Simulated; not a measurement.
A first try at a ladder of methods at one geometry of CH4AlFS2, SMILES FC[S][AlH][SH], using the program through its Python package.

The script, `ch4alfs2.py`:
```python
"""One geometry of CH4AlFS2, method by method."""

from pathlib import Path

import dft as az
from ase import Atoms
import numpy as np


def main() -> None:
    atoms = Atoms(["F", "C", "S", "Al", "S", "H", "H", "H", "H"], positions=[
        [2.046, -0.4211, 0.6638],
        [1.5155, 0.2137, -0.5029],
        [0.3753, -0.9277, -1.3911],
        [-1.1567, -0.8875, 0.1998],
        [-2.8448, 0.6812, 0.1035],
        [2.3764, 0.4743, -1.1643],
        [1.0151, 1.1609, -0.2472],
        [-1.1686, -1.9385, 1.393],
        [-4.30917, 3.32532, 1.92995],
    ])
    mol = az.Crystal.molecule_from_ase(atoms)

    model = mol.calculation().basis(gaussian="cc-pVDZ")

    print("functional    E (Ha)        dipole (D)   HOMO (eV)  LUMO (eV)")
    for name in ["r2scan0", "blyp", "lc_wpbe", "hse06"]:
        data = model.functional(name).forces().orbitals().run(threads=1, backend="cpu", runs_dir="runs").report
        lines = Path(data["orbitals_path"]).read_text().splitlines()
        field_of = lambda key: [line.split("=")[1].strip() for line in lines if line.startswith(key)]
        orbitals = [(27.211386 * float(e), s, float(n)) for e, s, n in zip(field_of("Ene="), field_of("Spin="), field_of("Occup="))]
        homo = max(e for e, _, n in orbitals if n > 0.5)
        lumo = min(e for e, _, n in orbitals if n < 0.5)
        dipole = 4.803205 * np.linalg.norm(data["charge_distribution"]["dipole_moment_e_ang"])
        print(f"{name:10s} {data['free_energy_ev'] / 27.211386246:14.6f} {dipole:9.3f} {homo:11.3f} {lumo:10.3f}")


if __name__ == "__main__":
    main()
```

```console
$ python ch4alfs2.py
functional    E (Ha)        dipole (D)   HOMO (eV)  LUMO (eV)
r2scan0      -1178.828401     1.426      -7.272     -6.057
blyp         -1179.005916     2.066      -5.881     -5.974
lc_wpbe      -1178.564327     1.372      -8.987     -4.648
hse06        -1178.452981     1.441      -6.734     -6.238
```

No error stopped it. What is wrong with the input all the same?

The fault: one atom is pulled far from the rest. The correction:

```diff
--- before
+++ after
@@ -19,3 +19,3 @@
         [-1.1686, -1.9385, 1.393],
-        [-4.30917, 3.32532, 1.92995],
+        [-2.0698, 1.5985, 0.9283],
     ])
```

The mended script runs so:

`python ch4alfs2.py` gives:
```text
functional    E (Ha)        dipole (D)   HOMO (eV)  LUMO (eV)
r2scan0      -1179.040224     1.439      -7.345     -1.972
blyp         -1179.171543     1.306      -5.656     -2.666
lc_wpbe      -1178.814064     1.435      -9.853     -0.034
hse06        -1178.655096     1.405      -6.741     -2.471
```

Total energies depend on the basis set; only differences at equal settings carry meaning. The geometry is a force-field or estimated start, not a minimum of this method, and the basis set is short of its limit. A lower total doesn't mark the better method: functionals have no common bound, and MP2 and coupled cluster aren't variational. Levels such as HOMO and LUMO are orbital energies: with these approximate functionals they aren't the ionisation energy and electron affinity, and their gap isn't the fundamental gap. For Al to Cl the sets with a tight d function, cc-pV(X+d)Z, are usual. hse06 follows the composition of plane-wave codes, whose totals differ by tens of mHa, up to about 0.1 Ha, from the form usual in Gaussian-basis programs (wpbeh). The whole script took 21 s on 1 thread of Arm Neoverse V2, on a shared host, peak memory 0.33 GiB.
